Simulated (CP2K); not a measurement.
**CH5BOSi (SMILES B[SiH2]C=O) at 3 levels**

We compute a comparison of 3 runs (PBE/TZV2P-MOLOPT-PBE-GTH, PBE0/TZV2P-MOLOPT-PBE0-GTH, revPBE-D3(BJ)/TZV2P-MOLOPT-PBE-GTH) of CH5BOSi. 

Program for the calculation: CP2K 2026.2.

### 1 The system as given

CH5BOSi: 9 atoms, total charge 0, spin state singlet. As SMILES, `B[SiH2]C=O`. Geometry: relaxed at PBE0-D4/def2-TZVP. This is one conformer, not always the lowest.

Bond lengths: B1–Si2 2.006 Å, Si2–C3 1.933 Å, C3–O4 1.202 Å, B1–H5 1.196 Å, B1–H6 1.194 Å, Si2–H7 1.484 Å, Si2–H8 1.495 Å, C3–H9 1.118 Å. Some angles: B1–Si2–C3 108.4°, Si2–C3–O4 123.6°, B1–Si2–H7 117.0°, B1–Si2–H8 106.3°, C3–Si2–H7 108.9°, C3–Si2–H8 105.6°, Si2–B1–H5 119.1°, Si2–B1–H6 123.0°, Si2–C3–H9 116.8°, O4–C3–H9 119.6°.

### 2 The energy at PBE/TZV2P-MOLOPT-PBE-GTH (core potential) (run 1)

calc.inp

```
&GLOBAL
  PROJECT calc
  RUN_TYPE ENERGY
  PRINT_LEVEL MEDIUM
&END GLOBAL

&FORCE_EVAL
  METHOD Quickstep
  &DFT
    BASIS_SET_FILE_NAME BASIS_MOLOPT_UZH
    POTENTIAL_FILE_NAME POTENTIAL_UZH
    CHARGE 0
    MULTIPLICITY 1
    ! Quickstep
    &QS
      METHOD GPW
      EPS_DEFAULT 1.0E-10
    &END QS
    ! real-space grids
    &MGRID
      CUTOFF 400
      REL_CUTOFF 50
      NGRIDS 4
    &END MGRID
    &POISSON
      PERIODIC NONE
      POISSON_SOLVER MULTIPOLE
    &END POISSON
    ! self-consistent field
    &SCF
      SCF_GUESS ATOMIC
      EPS_SCF 1.0E-06
      MAX_SCF 50
      &OT ON
        MINIMIZER DIIS
        PRECONDITIONER FULL_ALL
      &END OT
      &OUTER_SCF
        EPS_SCF 1.0E-06
        MAX_SCF 5
      &END OUTER_SCF
    &END SCF
    ! exchange and correlation
    &XC
      &XC_FUNCTIONAL PBE
      &END XC_FUNCTIONAL
    &END XC
    &PRINT
      &MOMENTS
        PERIODIC F
        REFERENCE COM
        MAX_MOMENT 1
      &END MOMENTS
      &MO_CUBES
        NLUMO 5
        NHOMO -1
        WRITE_CUBE F
      &END MO_CUBES
      &HIRSHFELD OFF
      &END HIRSHFELD
    &END PRINT
  &END DFT
  ! atoms, cell and kinds
  &SUBSYS
    &CELL
      ABC [angstrom] 11 10.3 11.2
      PERIODIC NONE
    &END CELL
    &COORD
      UNIT bohr
      B     -1.7954288     1.6062672    -2.0278651
      Si     1.1542447    -0.3892836    -0.7303791
      C      0.6247435    -1.0463414     2.8241957
      O      1.9328119    -0.1859491     4.4707141
      H     -3.8883005     0.9792561    -1.4494199
      H     -1.5662050     3.4003732    -3.3767516
      H      3.7002727     0.7324578    -1.0784667
      H      1.0242316    -2.9118790    -1.9953618
      H     -1.0189403    -2.2722067     3.3313982
    &END COORD
    &TOPOLOGY
      &CENTER_COORDINATES
      &END CENTER_COORDINATES
    &END TOPOLOGY
    &KIND B
      BASIS_SET TZV2P-MOLOPT-PBE-GTH-q3
      POTENTIAL GTH-PBE-q3
    &END KIND
    &KIND Si
      BASIS_SET TZV2P-MOLOPT-PBE-GTH-q4
      POTENTIAL GTH-PBE-q4
    &END KIND
    &KIND C
      BASIS_SET TZV2P-MOLOPT-PBE-GTH-q4
      POTENTIAL GTH-PBE-q4
    &END KIND
    &KIND O
      BASIS_SET TZV2P-MOLOPT-PBE-GTH-q6
      POTENTIAL GTH-PBE-q6
    &END KIND
    &KIND H
      BASIS_SET TZV2P-MOLOPT-PBE-GTH-q1
      POTENTIAL GTH-PBE-q1
    &END KIND
  &END SUBSYS
&END FORCE_EVAL
```

On the command line:

```sh
$ OMP_NUM_THREADS=1 cp2k.psmp -i calc.inp > calc.out 2>&1
```

The program printed:

```text
CP2K| version string:                                       CP2K version 2026.2
[...]
 GLOBAL| Method name                                                        CP2K
[...]
 GLOBAL| Run type                                                         ENERGY
[...]
 DFT| Spin restricted Kohn-Sham (RKS) calculation                            RKS
 DFT| Multiplicity                                                             1
[...]
 DFT| Charge                                                                   0
[...]
 FUNCTIONAL| PBE:
 QS| Method:                                                                 GPW
[...]
 QS| Density cutoff [a.u.]:                                                200.0
[...]
 QS| Relative density cutoff [a.u.]:                                        25.0
[...]
                             - Atoms:                                          9
[...]
                             - Spherical basis functions:                    186
[...]
 Number of electrons:                                                         22
[...]
     1 OT DIIS     0.15E+00    3.4     0.13607799       -29.3876998730 -2.94E+01
[...]
    30 OT DIIS     0.15E+00    2.7     0.00000096       -31.3315227694 -2.46E-10
  *** SCF run converged in    30 steps ***
[...]
  Overlap energy of the core charge distribution:               0.00000388266963
  Self energy of the core charge distribution:                -78.21769998601343
  Core Hamiltonian energy:                                     22.52794363008625
  Hartree energy:                                              33.52245764805664
  Exchange-correlation energy:                                 -9.16422794415494
  Total energy:                                               -31.33152276935585
[...]
 HOMO - LUMO gap [eV] :    2.057322
 ENERGY| Total FORCE_EVAL ( QS ) energy [hartree]            -31.331522769355846
[...]
```

Wall time 1.7 min (1 thread of Intel Xeon at 2.70GHz, shared host); peak memory 0.96 GiB.

### 3 A single-point energy at PBE0/TZV2P-MOLOPT-PBE0-GTH (core potential) (run 2)

molecule.inp

```
&GLOBAL
  PROJECT_NAME molecule
  RUN_TYPE ENERGY
  PRINT_LEVEL MEDIUM
&END GLOBAL
&FORCE_EVAL
  METHOD Quickstep
  &DFT
    BASIS_SET_FILE_NAME BASIS_MOLOPT_UZH
    BASIS_SET_FILE_NAME BASIS_ADMM_UZH
    POTENTIAL_FILE_NAME POTENTIAL_UZH
    CHARGE 0
    MULTIPLICITY 1
    &QS
      METHOD GPW
      EPS_DEFAULT 1.0E-10
    &END QS
    &MGRID
      CUTOFF 400
      REL_CUTOFF 50
      NGRIDS 4
    &END MGRID
    &POISSON
      PERIODIC NONE
      POISSON_SOLVER MULTIPOLE
    &END POISSON
    &SCF
      SCF_GUESS ATOMIC
      EPS_SCF 1.0E-06
      MAX_SCF 30
      &OT ON
        MINIMIZER CG
        PRECONDITIONER FULL_ALL
      &END OT
      &OUTER_SCF
        EPS_SCF 1.0E-06
        MAX_SCF 8
      &END OUTER_SCF
    &END SCF
    &XC
      &XC_FUNCTIONAL
        &PBE
          SCALE_X 0.75
          SCALE_C 1.0
        &END PBE
      &END XC_FUNCTIONAL
      &HF
        FRACTION 0.25
        &SCREENING
          EPS_SCHWARZ 1.0E-09
          SCREEN_ON_INITIAL_P F
        &END SCREENING
        &INTERACTION_POTENTIAL
          POTENTIAL_TYPE COULOMB
        &END INTERACTION_POTENTIAL
        &MEMORY
          MAX_MEMORY 1050
        &END MEMORY
      &END HF
    &END XC
    &AUXILIARY_DENSITY_MATRIX_METHOD
      ADMM_TYPE ADMMS
      EXCH_CORRECTION_FUNC PBEX
    &END AUXILIARY_DENSITY_MATRIX_METHOD
    &PRINT
      &MOMENTS
        PERIODIC F
        REFERENCE COM
        MAX_MOMENT 1
      &END MOMENTS
      &MO_CUBES
        NLUMO 3
        NHOMO -1
        WRITE_CUBE F
      &END MO_CUBES
      &HIRSHFELD OFF
      &END HIRSHFELD
    &END PRINT
  &END DFT
  &SUBSYS
    &CELL
      ABC [angstrom] 11 10.3 11.2
      PERIODIC NONE
    &END CELL
    &COORD
      B     -0.950100     0.850000    -1.073100
      Si     0.610800    -0.206000    -0.386500
      C      0.330600    -0.553700     1.494500
      O      1.022800    -0.098400     2.365800
      H     -2.057600     0.518200    -0.767000
      H     -0.828800     1.799400    -1.786900
      H      1.958100     0.387600    -0.570700
      H      0.542000    -1.540900    -1.055900
      H     -0.539200    -1.202400     1.762900
    &END COORD
    &TOPOLOGY
      &CENTER_COORDINATES
      &END CENTER_COORDINATES
    &END TOPOLOGY
    &KIND B
      BASIS_SET ORB TZV2P-MOLOPT-PBE0-GTH-q3
      BASIS_SET AUX_FIT admm-tzp-q3
      POTENTIAL GTH-PBE0-q3
    &END KIND
    &KIND Si
      BASIS_SET ORB TZV2P-MOLOPT-PBE0-GTH-q4
      BASIS_SET AUX_FIT admm-tzp-q4
      POTENTIAL GTH-PBE0-q4
    &END KIND
    &KIND C
      BASIS_SET ORB TZV2P-MOLOPT-PBE0-GTH-q4
      BASIS_SET AUX_FIT admm-tzp-q4
      POTENTIAL GTH-PBE0-q4
    &END KIND
    &KIND O
      BASIS_SET ORB TZV2P-MOLOPT-PBE0-GTH-q6
      BASIS_SET AUX_FIT admm-tzp-q6
      POTENTIAL GTH-PBE0-q6
    &END KIND
    &KIND H
      BASIS_SET ORB TZV2P-MOLOPT-PBE0-GTH-q1
      BASIS_SET AUX_FIT admm-tzp-q1
      POTENTIAL GTH-PBE0-q1
    &END KIND
  &END SUBSYS
&END FORCE_EVAL
```

On the command line:

```sh
$ OMP_NUM_THREADS=1 cp2k.psmp -i molecule.inp -o molecule.out
```

The program printed:

```text
CP2K| version string:                                       CP2K version 2026.2
[...]
 GLOBAL| Method name                                                        CP2K
[...]
 GLOBAL| Run type                                                         ENERGY
[...]
 DFT| Spin restricted Kohn-Sham (RKS) calculation                            RKS
 DFT| Multiplicity                                                             1
[...]
 DFT| Charge                                                                   0
[...]
 FUNCTIONAL| PBE:
 QS| Method:                                                                 GPW
[...]
 QS| Density cutoff [a.u.]:                                                200.0
[...]
 QS| Relative density cutoff [a.u.]:                                        25.0
[...]
                             - Atoms:                                          9
[...]
                             - Spherical basis functions:                    186
[...]
 Number of electrons:                                                         22
[...]
     1 OT CG       0.15E+00    7.8     0.12098038       -29.0476696525 -2.90E+01
[...]
  *** SCF run converged in     1 steps ***
[...]
  Overlap energy of the core charge distribution:               0.00000213258194
  Self energy of the core charge distribution:                -77.91751347781641
  Core Hamiltonian energy:                                     22.42128105221508
  Hartree energy:                                              33.32439085430202
  Exchange-correlation energy:                                 -7.05776334249202
  Hartree-Fock Exchange energy:                                -2.09972152590907
  Total energy:                                               -31.32932430711846
[...]
 HOMO - LUMO gap [eV] :    4.202029
 ENERGY| Total FORCE_EVAL ( QS ) energy [hartree]            -31.329324307118462
[...]
```

Run time: 4.3 min. Hardware: 1 thread of Intel Xeon at 2.70GHz, shared host; peak memory 1.1 GiB.

### 4 The energy at revPBE-D3(BJ)/TZV2P-MOLOPT-PBE-GTH (core potential) (run 3)

calc.inp

```
&FORCE_EVAL
    METHOD QS
    &DFT
        BASIS_SET_FILE_NAME BASIS_MOLOPT_UZH
        POTENTIAL_FILE_NAME POTENTIAL_UZH
        &QS
            METHOD GPW
            EPS_DEFAULT 1.0E-10
        &END QS
        &MGRID
            CUTOFF 400
            REL_CUTOFF 50
            NGRIDS 4
        &END MGRID
        &POISSON
            PERIODIC NONE
            POISSON_SOLVER MULTIPOLE
        &END POISSON
        &SCF
            SCF_GUESS ATOMIC
            EPS_SCF 1.0E-06
            MAX_SCF 80
            ADDED_MOS 3
            &DIAGONALIZATION
                ALGORITHM STANDARD
            &END DIAGONALIZATION
            &MIXING
                METHOD BROYDEN_MIXING
                ALPHA 0.3
                NBUFFER 8
            &END MIXING
        &END SCF
        &XC
            &XC_FUNCTIONAL
                &PBE
                    PARAMETRIZATION REVPBE
                &END PBE
            &END XC_FUNCTIONAL
            &VDW_POTENTIAL
                POTENTIAL_TYPE PAIR_POTENTIAL
                &PAIR_POTENTIAL
                    TYPE DFTD3(BJ)
                    PARAMETER_FILE_NAME dftd3.dat
                    REFERENCE_FUNCTIONAL revPBE
                    R_CUTOFF 15
                &END PAIR_POTENTIAL
            &END VDW_POTENTIAL
        &END XC
        &PRINT
            &MOMENTS
                PERIODIC F
                REFERENCE COM
                MAX_MOMENT 1
            &END MOMENTS
            &MO ON
                ENERGIES T
                OCCUPATION_NUMBERS T
                NDIGITS 6
                &EACH
                    QS_SCF 0
                &END EACH
                ADD_LAST NUMERIC
            &END MO
            &HIRSHFELD OFF
            &END HIRSHFELD
        &END PRINT
    &END DFT
    &SUBSYS
        &CELL
            ABC 11 10.3 11.2
            PERIODIC NONE
        &END CELL
        &COORD
            B     -0.950100     0.850000    -1.073100
            Si     0.610800    -0.206000    -0.386500
            C      0.330600    -0.553700     1.494500
            O      1.022800    -0.098400     2.365800
            H     -2.057600     0.518200    -0.767000
            H     -0.828800     1.799400    -1.786900
            H      1.958100     0.387600    -0.570700
            H      0.542000    -1.540900    -1.055900
            H     -0.539200    -1.202400     1.762900
        &END COORD
        &TOPOLOGY
            &CENTER_COORDINATES
            &END CENTER_COORDINATES
        &END TOPOLOGY
        &KIND B
            BASIS_SET TZV2P-MOLOPT-PBE-GTH-q3
            POTENTIAL GTH-PBE-q3
        &END KIND
        &KIND Si
            BASIS_SET TZV2P-MOLOPT-PBE-GTH-q4
            POTENTIAL GTH-PBE-q4
        &END KIND
        &KIND C
            BASIS_SET TZV2P-MOLOPT-PBE-GTH-q4
            POTENTIAL GTH-PBE-q4
        &END KIND
        &KIND O
            BASIS_SET TZV2P-MOLOPT-PBE-GTH-q6
            POTENTIAL GTH-PBE-q6
        &END KIND
        &KIND H
            BASIS_SET TZV2P-MOLOPT-PBE-GTH-q1
            POTENTIAL GTH-PBE-q1
        &END KIND
    &END SUBSYS
&END FORCE_EVAL

&GLOBAL
    PROJECT calc
    RUN_TYPE ENERGY
    PRINT_LEVEL MEDIUM
&END GLOBAL
```

On the command line:

```sh
$ OMP_NUM_THREADS=1 cp2k.psmp -i calc.inp > calc.out 2>&1
```

The program printed:

```text
CP2K| version string:                                       CP2K version 2026.2
[...]
 GLOBAL| Method name                                                        CP2K
[...]
 GLOBAL| Run type                                                         ENERGY
[...]
 DFT| Spin restricted Kohn-Sham (RKS) calculation                            RKS
 DFT| Multiplicity                                                             1
[...]
 DFT| Charge                                                                   0
[...]
 FUNCTIONAL| PBE:
[...]
 QS| Method:                                                                 GPW
[...]
 QS| Density cutoff [a.u.]:                                                200.0
[...]
 QS| Relative density cutoff [a.u.]:                                        25.0
[...]
                             - Atoms:                                          9
[...]
                             - Spherical basis functions:                    186
[...]
 Number of electrons:                                                         22
[...]
     1 NoMix/Diag. 0.30E+00    2.5     0.94006632       -30.8771277840 -3.09E+01
[...]
  *** SCF run converged in    23 steps ***
[...]
  Overlap energy of the core charge distribution:               0.00000388266970
  Self energy of the core charge distribution:                -78.21769998601343
  Core Hamiltonian energy:                                     22.58201286250090
  Hartree energy:                                              33.48596936639341
  Exchange-correlation energy:                                 -9.23763424261617
  Dispersion energy:                                           -0.01487002231904
  Total energy:                                               -31.40221813938462
[...]
 ENERGY| Total FORCE_EVAL ( QS ) energy [hartree]            -31.402218139384622
[...]
```

Wall time 85 s (1 thread of Intel Xeon at 2.70GHz, shared host); peak memory 1.7 GiB.

### 5 All runs side by side

| run | level | core potential | iteration cap | energy (Eh) | dipole moment (D) | HOMO energy (eV) | LUMO energy (eV) | wall time |
| --- | --- | --- | --- | --- | --- | --- | --- | --- |
| 1 | PBE/TZV2P-MOLOPT-PBE-GTH (core potential) | GTH-PBE | 50 | -31.331523 | 2.02 | -5.71 | -3.65 | 1.7 min |
| 2 | PBE0/TZV2P-MOLOPT-PBE0-GTH (core potential) | GTH-PBE0 | 30 | -31.329324 | 2.39 | -6.98 | -2.77 | 4.3 min |
| 3 | revPBE-D3(BJ)/TZV2P-MOLOPT-PBE-GTH (core potential) | GTH-PBE | 80 | -31.402218 | 2.03 | -5.66 | -3.55 | 85 s |

### 6 Summary of results

| quantity | value |
| --- | --- |
| run 3: total energy | -31.40222 Eh |
| run 3: dipole moment | 2.03 D |
| run 3: HOMO energy | -5.66 eV |
| run 3: LUMO energy | -3.55 eV |
| run 3: HOMO–LUMO gap | 2.11 eV |
| run 3: dispersion energy | -39.04 kJ/mol |

In words: The dipole moment (its size) runs from 2.02 D (PBE/TZV2P-MOLOPT-PBE-GTH) to 2.39 D (PBE0/TZV2P-MOLOPT-PBE0-GTH). The two ends differ in method and basis. The HOMO–LUMO gap runs from 2.06 eV (PBE/TZV2P-MOLOPT-PBE-GTH) to 4.20 eV (PBE0/TZV2P-MOLOPT-PBE0-GTH). Totals of different functionals can't be ranked against each other. All runs together took 7.4 min, the longest 4.3 min.
